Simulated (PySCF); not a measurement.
# Cu(CO)(OAc) (C₃H₃CuO₃): NMR shifts, electronic excitations, spin-spin couplings and core binding energies at several levels of theory, part 2 of 2

PySCF 2.14.0. Atoms count from 0.

**6. Shielding tensors: B3LYP/pcSseg-2+pcSseg-1**

What the job is given:

```
{"job": {"kind": "nmr", "xc": "B3LYP", "basis": {"default": "pcSseg-1", "Cu": "pcSseg-2"}, "pop": false}, "charge": 0, "multiplicity": 1}
Cu     0.092975     0.273910     1.738777
C      0.143148     0.577581     3.509959
O      0.173295     0.776007     4.624648
O      0.298761     1.024776    -0.147131
C     -0.002306    -0.124058    -0.582791
C     -0.071855    -0.359091    -2.063033
O     -0.246969    -1.062241     0.226559
H     -0.290621    -1.409432    -2.285865
H      0.880401    -0.060528    -2.524178
H     -0.852178     0.286336    -2.492525
```

Level: GIAO B3LYP/pcSseg-1 Cu:pcSseg-2 NMR shielding, non-relativistic, gas phase.

The log of the run:

```text
coarse grid: 45936 points
cycle   1  E = -1977.4944916532  dE =  5.354e+00  |g| = 7.212e+00  |ddm| = 3.390e+00
cycle   2  E = -1950.7767055949  dE =  2.672e+01  |g| = 1.510e+01  |ddm| = 8.813e+00
cycle   3  E = -1974.5823332529  dE = -2.381e+01  |g| = 5.789e+00  |ddm| = 8.355e+00
cycle   4  E = -1952.0477780867  dE =  2.253e+01  |g| = 7.652e+00  |ddm| = 1.272e+01
cycle   5  E = -1981.9636801542  dE = -2.992e+01  |g| = 1.666e+00  |ddm| = 1.236e+01
cycle   6  E = -1981.9030850577  dE =  6.060e-02  |g| = 1.739e+00  |ddm| = 1.508e+00
cycle   7  E = -1982.4329698669  dE = -5.299e-01  |g| = 4.150e-01  |ddm| = 9.040e-01
cycle   8  E = -1982.4431604732  dE = -1.019e-02  |g| = 3.294e-01  |ddm| = 2.908e-01
cycle   9  E = -1982.4611906317  dE = -1.803e-02  |g| = 7.075e-02  |ddm| = 1.364e-01
cycle  10  E = -1982.4623313752  dE = -1.141e-03  |g| = 5.035e-02  |ddm| = 6.240e-02
cycle  11  E = -1982.4627762059  dE = -4.448e-04  |g| = 9.165e-03  |ddm| = 3.291e-02
cycle  12  E = -1982.4627712047  dE =  5.001e-06  |g| = 1.466e-02  |ddm| = 1.401e-02
cycle  13  E = -1982.4627967105  dE = -2.551e-05  |g| = 4.035e-03  |ddm| = 5.671e-03
cycle  14  E = -1982.4627985724  dE = -1.862e-06  |g| = 1.543e-03  |ddm| = 1.876e-03
final grid: 96408 points
cycle  15  E = -1982.4627782203  dE =  3.114e-06  |g| = 5.725e-03  |ddm| = 2.922e-03
cycle  16  E = -1982.4627327349  dE =  4.549e-05  |g| = 2.312e-02  |ddm| = 9.482e-03
cycle  17  E = -1982.4627809338  dE = -4.820e-05  |g| = 2.179e-03  |ddm| = 7.089e-03
cycle  18  E = -1982.4627817042  dE = -7.704e-07  |g| = 1.504e-04  |ddm| = 1.164e-03
cycle  19  E = -1982.4627817080  dE = -3.740e-09  |g| = 2.437e-05  |ddm| = 9.003e-05
cycle  20  E = -1982.4627817080  dE = -6.185e-11  |g| = 8.945e-06  |ddm| = 1.266e-05
converged SCF energy = -1982.4627817080

GIAO shielding tensors (ppm)
atom      isotropic    diamagn.    paramagn.     s11        s22        s33       span
  0 Cu     565.373    2407.774   -1842.401   -497.249     12.523   2180.844   2678.093
  1 C       -0.862     256.146    -257.008   -130.905   -127.138    255.458    386.363
  2 O      -55.081     401.905    -456.986   -272.621   -226.262    333.640    606.261
  3 O       22.418     402.014    -379.597   -174.793     10.137    231.909    406.702
  4 C      -16.136     247.582    -263.718    -75.329    -38.632     65.553    140.881
  5 C      157.616     246.968     -89.351    135.759    151.615    185.476     49.717
  6 O        3.446     401.992    -398.546   -181.478    -12.825    204.642    386.120
  7 H       29.639      27.851       1.788     25.539     28.809     34.568      9.029
  8 H       29.320      27.446       1.874     26.031     28.065     33.862      7.831
  9 H       29.265      27.465       1.800     26.124     27.909     33.763      7.639
```

Run time: 24 s. Hardware: 1 thread of Arm Neoverse V1, shared host; peak memory 1 GiB.

This run: σ C4 -16.1, C1 -0.9, C5 157.6, Cu0 565, H9 29.27, H8 29.32 ppm.

**7. Shielding tensors: PBE/pcSseg-2+pcSseg-1**

Same as in step 6 but for these lines:

```diff
@@ -1,2 +1,2 @@
-{"job": {"kind": "nmr", "xc": "B3LYP", "basis": {"default": "pcSseg-1", "Cu": "pcSseg-2"}, "pop": false}, "charge": 0, "multiplicity": 1}
+{"job": {"kind": "nmr", "xc": "PBE", "basis": {"default": "pcSseg-1", "Cu": "pcSseg-2"}, "pop": false}, "charge": 0, "multiplicity": 1}
 Cu     0.092975     0.273910     1.738777
```

With the program's defaults for keys left out, this is: GIAO PBE/pcSseg-1 Cu:pcSseg-2 NMR shielding, non-relativistic, gas phase.

The log of the run:

```text
coarse grid: 45936 points
cycle   1  E = -1963.5471732857  dE =  1.857e+01  |g| = 1.079e+01  |ddm| = 4.814e+00
cycle   2  E = -1829.1753819720  dE =  1.344e+02  |g| = 3.445e+01  |ddm| = 2.086e+01
cycle   3  E = -1933.4404343267  dE = -1.043e+02  |g| = 2.021e+01  |ddm| = 1.479e+01
cycle   4  E = -1947.8339196901  dE = -1.439e+01  |g| = 1.416e+01  |ddm| = 6.037e+00
cycle   5  E = -1932.9524464005  dE =  1.488e+01  |g| = 9.765e+00  |ddm| = 1.802e+01
cycle   6  E = -1883.0915370814  dE =  4.986e+01  |g| = 1.415e+01  |ddm| = 3.200e+01
cycle   7  E = -1954.1623630430  dE = -7.107e+01  |g| = 8.038e+00  |ddm| = 2.583e+01
cycle   8  E = -1972.6079479063  dE = -1.845e+01  |g| = 5.512e+00  |ddm| = 7.426e+00
cycle   9  E = -1979.8550960550  dE = -7.247e+00  |g| = 3.266e+00  |ddm| = 5.088e+00
cycle  10  E = -1932.5984060674  dE =  4.726e+01  |g| = 1.079e+01  |ddm| = 2.817e+01
cycle  11  E = -1979.4163123371  dE = -4.682e+01  |g| = 3.748e+00  |ddm| = 2.838e+01
cycle  12  E = -1980.8805452292  dE = -1.464e+00  |g| = 2.738e+00  |ddm| = 9.945e-01
cycle  13  E = -1973.3164841544  dE =  7.564e+00  |g| = 4.765e+00  |ddm| = 2.720e+00
cycle  14  E = -1970.0160204099  dE =  3.300e+00  |g| = 4.930e+00  |ddm| = 4.834e+00
cycle  15  E = -1981.3122787223  dE = -1.130e+01  |g| = 1.652e+00  |ddm| = 3.769e+00
cycle  16  E = -1981.3643296953  dE = -5.205e-02  |g| = 1.183e+00  |ddm| = 1.428e+00
cycle  17  E = -1981.6924322022  dE = -3.281e-01  |g| = 9.557e-01  |ddm| = 1.301e+00
cycle  18  E = -1981.7500296558  dE = -5.760e-02  |g| = 5.806e-01  |ddm| = 6.292e-01
cycle  19  E = -1981.7826335778  dE = -3.260e-02  |g| = 4.561e-01  |ddm| = 4.663e-01
cycle  20  E = -1981.8044761798  dE = -2.184e-02  |g| = 2.155e-01  |ddm| = 2.413e-01
cycle  21  E = -1981.8108577882  dE = -6.382e-03  |g| = 4.565e-02  |ddm| = 1.207e-01
cycle  22  E = -1981.8110616905  dE = -2.039e-04  |g| = 3.297e-02  |ddm| = 4.280e-02
cycle  23  E = -1981.8112364768  dE = -1.748e-04  |g| = 1.504e-02  |ddm| = 1.917e-02
cycle  24  E = -1981.8112651948  dE = -2.872e-05  |g| = 5.156e-03  |ddm| = 6.947e-03
cycle  25  E = -1981.8112685375  dE = -3.343e-06  |g| = 9.819e-04  |ddm| = 1.945e-03
final grid: 96408 points
cycle  26  E = -1981.8112812104  dE =  5.009e-06  |g| = 7.052e-03  |ddm| = 3.248e-03
cycle  27  E = -1981.8110699268  dE =  2.113e-04  |g| = 4.712e-02  |ddm| = 1.879e-02
cycle  28  E = -1981.8112861780  dE = -2.163e-04  |g| = 1.106e-03  |ddm| = 1.562e-02
cycle  29  E = -1981.8112863901  dE = -2.121e-07  |g| = 2.538e-04  |ddm| = 6.466e-04
cycle  30  E = -1981.8112863993  dE = -9.233e-09  |g| = 5.615e-05  |ddm| = 1.190e-04
cycle  31  E = -1981.8112863997  dE = -3.456e-10  |g| = 1.879e-05  |ddm| = 2.605e-05
converged SCF energy = -1981.8112863997

GIAO shielding tensors (ppm)
atom      isotropic    diamagn.    paramagn.     s11        s22        s33       span
  0 Cu     346.668    2407.170   -2060.501   -818.918   -291.247   2150.171   2969.089
  1 C        4.064     256.244    -252.180   -114.355   -108.444    234.991    349.346
  2 O      -48.852     401.745    -450.597   -247.753   -195.495    296.691    544.444
  3 O       17.051     400.755    -383.705   -171.230     -6.845    229.227    400.457
  4 C       -9.469     248.198    -257.667    -65.485    -26.805     63.882    129.367
  5 C      158.975     247.958     -88.983    137.495    153.074    186.357     48.862
  6 O       -0.773     400.752    -401.525   -175.954    -28.048    201.683    377.637
  7 H       29.470      27.757       1.713     25.414     28.595     34.403      8.990
  8 H       29.126      27.342       1.784     25.854     27.866     33.658      7.804
  9 H       29.066      27.360       1.706     25.930     27.719     33.548      7.618
```

It took 47 s on 1 thread of Arm Neoverse V1, shared host; peak memory 1 GiB.

This run: σ C4 -9.5, C1 4.1, C5 159.0, Cu0 347, H9 29.07, H8 29.13 ppm.

**8. Core holes by ΔSCF: SCAN, X2C**

Same as in step 7 but for these lines:

```diff
@@ -1,2 +1,2 @@
-{"job": {"kind": "nmr", "xc": "PBE", "basis": {"default": "pcSseg-1", "Cu": "pcSseg-2"}, "pop": false}, "charge": 0, "multiplicity": 1}
+{"job": {"kind": "xps", "metal_2p": true}, "charge": 0, "multiplicity": 1}
 Cu     0.092975     0.273910     1.738777
```

Level: delta-SCF UKS SCAN, pcX-2 on the ionised atom (unc-x2c-TZVPall on a metal), pcseg-1 elsewhere, spin-free X2C.

The log of the run:

```text
ground state, core basis on atom 0 (Cu), 194 functions
  cycle   1  E = -1980.84919612  |g| = 1.04e+01
  cycle   2  E = -1869.63552664  |g| = 3.23e+01
  cycle   3  E = -1958.40419268  |g| = 1.79e+01
  cycle   4  E = -1960.24023577  |g| = 1.33e+01
  cycle   5  E = -1953.66830032  |g| = 9.09e+00
  cycle   6  E = -1898.47898300  |g| = 1.26e+01
  cycle   7  E = -1981.56124259  |g| = 6.10e+00
  cycle   8  E = -1985.66509931  |g| = 6.00e+00
  cycle   9  E = -1995.86221832  |g| = 2.15e+00
  cycle  10  E = -1953.76594312  |g| = 1.12e+01
  cycle  11  E = -1996.49564573  |g| = 1.17e+00
  cycle  12  E = -1996.47442816  |g| = 1.10e+00
  cycle  13  E = -1996.68172541  |g| = 4.93e-01
  cycle  14  E = -1996.68363975  |g| = 5.62e-01
  cycle  15  E = -1996.73371161  |g| = 4.69e-02
  cycle  16  E = -1996.73369813  |g| = 5.36e-02
  cycle  17  E = -1996.73398858  |g| = 2.99e-02
  cycle  18  E = -1996.73413751  |g| = 1.65e-02
  cycle  19  E = -1996.73417337  |g| = 1.93e-03
  cycle  20  E = -1996.73417357  |g| = 1.62e-03
  cycle  21  E = -1996.73417067  |g| = 5.23e-04
  cycle  22  E = -1996.73417457  |g| = 5.96e-04
  cycle  23  E = -1996.73417237  |g| = 3.67e-04
  E(ground) = -1996.83854759 Eh
hole in Cu 2p of atom 0
  cycle   1  E = -1960.85143664  |g| = 4.19e+00
  cycle   2  E = -1958.50787196  |g| = 5.64e+00
  cycle   3  E = -1961.71095461  |g| = 1.15e+00
  cycle   4  E = -1961.45786285  |g| = 1.18e+00
  cycle   5  E = -1961.97956047  |g| = 2.72e-01
  cycle   6  E = -1961.99824887  |g| = 1.23e-01
  cycle   7  E = -1962.00401972  |g| = 4.63e-02
  cycle   8  E = -1962.00467983  |g| = 7.09e-03
  cycle   9  E = -1962.00470016  |g| = 3.05e-03
  cycle  10  E = -1962.00470237  |g| = 1.26e-03
  cycle  11  E = -1962.00470401  |g| = 8.42e-04
  cycle  12  E = -1962.00470444  |g| = 1.96e-04
  E(ion) = -1962.06467537 Eh   <S^2> = 0.7527   hole on atom = 1.000   binding energy = 946.245 eV
  2p3/2 = 939.423 eV   2p1/2 = 960.088 eV
ground state, core basis on atom 1 (C), 161 functions
  cycle   1  E = -1993.80872320  |g| = 2.16e-01
  cycle   2  E = -1993.30796485  |g| = 1.90e+00
  cycle   3  E = -1993.81482059  |g| = 7.57e-02
  cycle   4  E = -1993.81529223  |g| = 4.04e-02
  cycle   5  E = -1993.81560319  |g| = 1.47e-02
  cycle   6  E = -1993.81563197  |g| = 7.77e-03
  cycle   7  E = -1993.81564365  |g| = 1.28e-03
  cycle   8  E = -1993.81564618  |g| = 2.72e-04
  E(ground) = -1993.86125076 Eh
hole in C 1s of atom 1
  cycle   1  E = -1982.42060594  |g| = 1.48e+00
  cycle   2  E = -1976.69309801  |g| = 3.04e+00
  cycle   3  E = -1981.81489185  |g| = 1.54e+00
  cycle   4  E = -1981.04027932  |g| = 2.53e+00
  cycle   5  E = -1982.56055360  |g| = 9.40e-01
  cycle   6  E = -1982.60575410  |g| = 9.90e-01
  cycle   7  E = -1982.61880039  |g| = 1.08e+00
  cycle   8  E = -1982.73012653  |g| = 8.98e-01
  cycle   9  E = -1982.86496844  |g| = 5.41e-01
  cycle  10  E = -1982.97994783  |g| = 2.09e-01
  cycle  11  E = -1982.99670841  |g| = 6.30e-02
  cycle  12  E = -1982.99764710  |g| = 5.85e-02
  cycle  13  E = -1982.99872250  |g| = 3.98e-02
  cycle  14  E = -1982.99922701  |g| = 1.20e-02
  cycle  15  E = -1982.99930887  |g| = 3.96e-03
  cycle  16  E = -1982.99932083  |g| = 1.42e-03
  cycle  17  E = -1982.99932192  |g| = 8.69e-04
  cycle  18  E = -1982.99932164  |g| = 5.49e-04
  cycle  19  E = -1982.99932177  |g| = 1.65e-04
  E(ion) = -1983.04510353 Eh   <S^2> = 1.3354   hole on atom = 1.000   binding energy = 294.322 eV
ground state, core basis on atom 2 (O), 161 functions
  cycle   1  E = -1993.83959277  |g| = 1.06e-01
  cycle   2  E = -1993.83190682  |g| = 2.13e-01
  cycle   3  E = -1993.83564437  |g| = 1.69e-01
  cycle   4  E = -1993.83908475  |g| = 8.16e-02
  cycle   5  E = -1993.84016979  |g| = 1.26e-02
  cycle   6  E = -1993.84020343  |g| = 2.50e-03
  cycle   7  E = -1993.84020367  |g| = 1.18e-03
  cycle   8  E = -1993.84020557  |g| = 3.24e-04
  E(ground) = -1993.88231961 Eh
hole in O 1s of atom 2
  cycle   1  E = -1973.11774425  |g| = 2.22e+00
  cycle   2  E = -1968.41656581  |g| = 3.13e+00
  cycle   3  E = -1969.55892839  |g| = 2.16e+00
  cycle   4  E = -1973.77900273  |g| = 5.90e-01
  cycle   5  E = -1973.90429476  |g| = 3.76e-01
  cycle   6  E = -1973.85140444  |g| = 5.44e-01
  cycle   7  E = -1973.89840129  |g| = 4.03e-01
  cycle   8  E = -1973.95278047  |g| = 1.12e-01
  cycle   9  E = -1973.95269473  |g| = 1.11e-01
  cycle  10  E = -1973.95642549  |g| = 5.26e-02
  cycle  11  E = -1973.95784469  |g| = 2.35e-02
  cycle  12  E = -1973.95821373  |g| = 2.18e-02
  cycle  13  E = -1973.95857668  |g| = 1.07e-02
  cycle  14  E = -1973.95864419  |g| = 3.14e-03
  cycle  15  E = -1973.95864573  |g| = 1.27e-03
  cycle  16  E = -1973.95864747  |g| = 7.66e-04
  cycle  17  E = -1973.95864909  |g| = 2.03e-04
  E(ion) = -1974.00375516 Eh   <S^2> = 1.0851   hole on atom = 1.000   binding energy = 540.923 eV
ground state, core basis on atom 3 (O), 161 functions
  cycle   1  E = -1993.83674007  |g| = 1.56e-01
  cycle   2  E = -1993.79079394  |g| = 5.26e-01
  cycle   3  E = -1993.83294595  |g| = 2.03e-01
  cycle   4  E = -1993.83893880  |g| = 6.62e-02
  cycle   5  E = -1993.83962547  |g| = 1.89e-02
  cycle   6  E = -1993.83968979  |g| = 7.49e-03
  cycle   7  E = -1993.83969803  |g| = 3.53e-03
  cycle   8  E = -1993.83969719  |g| = 9.23e-04
  cycle   9  E = -1993.83969978  |g| = 1.53e-04
  E(ground) = -1993.88117270 Eh
hole in O 1s of atom 3
  cycle   1  E = -1973.25148165  |g| = 2.23e+00
  cycle   2  E = -1972.38497384  |g| = 2.47e+00
  cycle   3  E = -1973.69927125  |g| = 1.03e+00
  cycle   4  E = -1973.86030981  |g| = 8.10e-01
  cycle   5  E = -1973.97244637  |g| = 6.24e-01
  cycle   6  E = -1974.08780942  |g| = 8.60e-02
  cycle   7  E = -1974.08896995  |g| = 7.23e-02
  cycle   8  E = -1974.09058747  |g| = 2.98e-02
  cycle   9  E = -1974.09093727  |g| = 4.75e-03
  cycle  10  E = -1974.09094725  |g| = 1.93e-03
  cycle  11  E = -1974.09094806  |g| = 6.07e-04
  cycle  12  E = -1974.09094957  |g| = 2.12e-04
  E(ion) = -1974.13288551 Eh   <S^2> = 0.7644   hole on atom = 1.000   binding energy = 537.378 eV
ground state, core basis on atom 4 (C), 161 functions
  cycle   1  E = -1993.81735169  |g| = 9.67e-02
  cycle   2  E = -1993.81055966  |g| = 2.04e-01
  cycle   3  E = -1993.81782038  |g| = 6.25e-02
  cycle   4  E = -1993.81730019  |g| = 8.47e-02
  cycle   5  E = -1993.81842707  |g| = 2.10e-02
  cycle   6  E = -1993.81851157  |g| = 1.26e-03
  cycle   7  E = -1993.81850914  |g| = 5.82e-04
  cycle   8  E = -1993.81850890  |g| = 1.42e-04
  E(ground) = -1993.86274753 Eh
hole in C 1s of atom 4
  cycle   1  E = -1982.45707270  |g| = 1.51e+00
  cycle   2  E = -1979.84329583  |g| = 2.65e+00
  cycle   3  E = -1982.39079950  |g| = 1.26e+00
  cycle   4  E = -1982.60186391  |g| = 1.16e+00
  cycle   5  E = -1982.99183488  |g| = 1.95e-01
  cycle   6  E = -1982.99406534  |g| = 2.02e-01
  cycle   7  E = -1983.00854496  |g| = 5.19e-02
  cycle   8  E = -1983.00911576  |g| = 3.58e-02
  cycle   9  E = -1983.00955769  |g| = 1.44e-02
  cycle  10  E = -1983.00962228  |g| = 8.36e-03
  cycle  11  E = -1983.00965163  |g| = 2.21e-03
  cycle  12  E = -1983.00965568  |g| = 1.02e-03
  cycle  13  E = -1983.00965511  |g| = 4.52e-04
  E(ion) = -1983.05224249 Eh   <S^2> = 0.7843   hole on atom = 1.000   binding energy = 294.169 eV
ground state, core basis on atom 5 (C), 161 functions
  cycle   1  E = -1993.80958713  |g| = 6.36e-02
  cycle   2  E = -1993.80780847  |g| = 1.10e-01
  cycle   3  E = -1993.80780918  |g| = 1.09e-01
  cycle   4  E = -1993.80959086  |g| = 3.13e-02
  cycle   5  E = -1993.80977156  |g| = 4.83e-03
  cycle   6  E = -1993.80977692  |g| = 1.41e-03
  cycle   7  E = -1993.80977666  |g| = 9.25e-04
  cycle   8  E = -1993.80977841  |g| = 2.38e-04
  E(ground) = -1993.85454449 Eh
hole in C 1s of atom 5
  cycle   1  E = -1982.55924514  |g| = 1.50e+00
  cycle   2  E = -1981.89401630  |g| = 1.82e+00
  cycle   3  E = -1983.02769782  |g| = 4.77e-01
  cycle   4  E = -1983.01171409  |g| = 5.53e-01
  cycle   5  E = -1983.07541895  |g| = 3.45e-01
  cycle   6  E = -1983.11445316  |g| = 6.41e-02
  cycle   7  E = -1983.11538185  |g| = 3.09e-02
  cycle   8  E = -1983.11567951  |g| = 1.48e-02
  cycle   9  E = -1983.11576265  |g| = 4.59e-03
  cycle  10  E = -1983.11576864  |g| = 3.31e-03
  cycle  11  E = -1983.11577252  |g| = 9.21e-04
  cycle  12  E = -1983.11577444  |g| = 2.93e-04
  E(ion) = -1983.15955286 Eh   <S^2> = 0.7677   hole on atom = 1.000   binding energy = 291.026 eV
ground state, core basis on atom 6 (O), 161 functions
  cycle   1  E = -1993.83897654  |g| = 1.08e-01
  cycle   2  E = -1993.83393259  |g| = 1.76e-01
  cycle   3  E = -1993.83685051  |g| = 1.27e-01
  cycle   4  E = -1993.83724818  |g| = 1.21e-01
  cycle   5  E = -1993.83958911  |g| = 1.53e-02
  cycle   6  E = -1993.83963534  |g| = 3.33e-03
  cycle   7  E = -1993.83963985  |g| = 1.27e-03
  cycle   8  E = -1993.83963903  |g| = 3.35e-04
  E(ground) = -1993.88112175 Eh
hole in O 1s of atom 6
  cycle   1  E = -1973.24958994  |g| = 2.23e+00
  cycle   2  E = -1972.37033693  |g| = 2.48e+00
  cycle   3  E = -1973.70069823  |g| = 1.03e+00
  cycle   4  E = -1973.86186757  |g| = 8.05e-01
  cycle   5  E = -1973.96949186  |g| = 6.31e-01
  cycle   6  E = -1974.08707386  |g| = 8.68e-02
  cycle   7  E = -1974.08825942  |g| = 7.33e-02
  cycle   8  E = -1974.08992241  |g| = 3.01e-02
  cycle   9  E = -1974.09027907  |g| = 4.78e-03
  cycle  10  E = -1974.09028960  |g| = 1.83e-03
  cycle  11  E = -1974.09029010  |g| = 5.83e-04
  cycle  12  E = -1974.09029073  |g| = 2.01e-04
  E(ion) = -1974.13199493 Eh   <S^2> = 0.7642   hole on atom = 1.000   binding energy = 537.401 eV
```

Wall time 66 s (1 thread of Arm Neoverse V1, shared host); peak memory 0.57 GiB.

Binding energies by hole, beside the orbital energy of the ground state; the difference holds orbital relaxation and, for a density functional, its self-interaction error:

| hole | stands for | ΔSCF (eV; 2p as the shell's mean) | −ε (eV) | ⟨S²⟩ |
| --- | --- | --- | --- | --- |
| Cu2p on Cu0 | Cu0 | 946.31 | 928.4 | 0.753 |
| C1s on C1 | C1 | 294.32 (doubtful) | 277.7 | 1.335 |
| O1s on O2 | O2 | 540.92 (doubtful) | 519.8 | 1.085 |
| O1s on O3 | O3 | 537.38 | 516.2 | 0.764 |
| C1s on C4 | C4 | 294.17 | 276.8 | 0.784 |
| C1s on C5 | C5 | 291.03 | 273.8 | 0.768 |
| O1s on O6 | O6 | 537.40 | 516.2 | 0.764 |

Doubtful: the ion did not converge, its hole moved, or its ⟨S²⟩ is well above 0.75.

With the spin-orbit splitting: Cu0 2p3/2 939.42, 2p1/2 960.09 eV. The table gives each 2p level as the mean over the whole 2p shell (two parts 2p3/2, one part 2p1/2), which differs a little from the single hole in the log.

**9. Run by run: NMR shifts**

Shifts (ppm) of some atoms, chosen among heavy atoms and hydrogens apart, with basis size and wall time:

| run | C4 | C1 | H9 | H7 | O2 | O6 | O3 | functions | time |
| --- | --- | --- | --- | --- | --- | --- | --- | --- | --- |
| PBE0/pcSseg-2+pcSseg-1 | 194.1 | 180.5 | 2.11 | 1.76 | 387.1 | 325.4 | 307.0 | 190 | 34 s |
| B3LYP/pcSseg-2+pcSseg-1 | 195.4 | 180.1 | 2.12 | 1.74 | 389.1 | 330.6 | 311.6 | 190 | 24 s |
| PBE/pcSseg-2+pcSseg-1 | 189.5 | 176.0 | 2.13 | 1.73 | 383.5 | 335.4 | 317.6 | 190 | 47 s |

**10. What came out**

What follows sums up all 2 parts.

```
                                                    quantity                         value
                        rotational constants (main isotopes)         12.15, 0.94, 0.88 GHz
             13C shifts against TMS (PBE0/pcSseg-2+pcSseg-1)        194.1, 180.5, 21.5 ppm
              1H shifts against TMS (PBE0/pcSseg-2+pcSseg-1)          2.11, 2.06, 1.76 ppm
             17O shifts against H2O (PBE0/pcSseg-2+pcSseg-1)       387.1, 325.4, 307.0 ppm
                   shieldings of Cu (PBE0/pcSseg-2+pcSseg-1)                 Cu0 607.6 ppm
                       surface potential, least and greatest            -1.74 V and 1.45 V
                          lowest singlet (wB97X-D/def2-SVPD)   3.89 eV (319 nm), f = 0.000
                    brightest single state of those computed  state 12, 6.09 eV, f = 0.258
                                              lowest triplet                       3.76 eV
          largest coupling of the table (PBE/pcSseg-1+pcJ-1)       1J(C,H) C5–H7, 129.2 Hz
O1s binding energies, SCAN/pcX-2 (standing for 2 of 3 atoms)       O6 537.40, O3 537.38 eV
C1s binding energies, SCAN/pcX-2 (standing for 2 of 3 atoms)       C4 294.17, C5 291.03 eV
                           Cu2p binding energies, SCAN/pcX-2                 Cu0 946.31 eV
                                    range of the shift of O3            307.0 to 317.6 ppm
```

**Reading.** Single values in the summary come from the first run of each kind that ended normally (PBE0/pcSseg-2+pcSseg-1; wB97X-D/def2-SVPD; PBE/pcSseg-1+pcJ-1; SCAN/pcX-2), which need not be the best level. The start was shaken at random, so part of the energy gained undoes that. Over 15 steps the energy fell by 0.631 eV; of the close pairs, Cu0–O6 changed most, 2.977 to 2.046 Å. No frequency check was run at this level, so the end point may be a saddle. Shifts at one fixed geometry are not the observed spectrum, which averages over the motion. The lowest singlet, at 3.89 eV, is HOMO→LUMO 0.86, HOMO−7→LUMO 0.13 and is dark; of the 15 states computed, the strongest absorption comes from state 12 at 6.09 eV. The lowest triplet lies 0.13 eV below the lowest singlet (triplets in Tamm-Dancoff, singlets in full TDDFT). In the run at PBE/pcSseg-1+pcJ-1, the largest coupling of the table is C5–H7, 129.2 Hz, of which the Fermi-contact term gives 127.5 Hz. C4 binds its C1s electron 3.14 eV more tightly than C5. Only 2 of the 3 C atoms are covered by sound results. Metal 2p levels are good to about 1 eV only. Among the atoms with a shift in every run: In ppm, O3 moves most: its shift spreads over 10.6 ppm, from 307.0 (PBE0/pcSseg-2+pcSseg-1) to 317.6 (PBE/pcSseg-2+pcSseg-1).
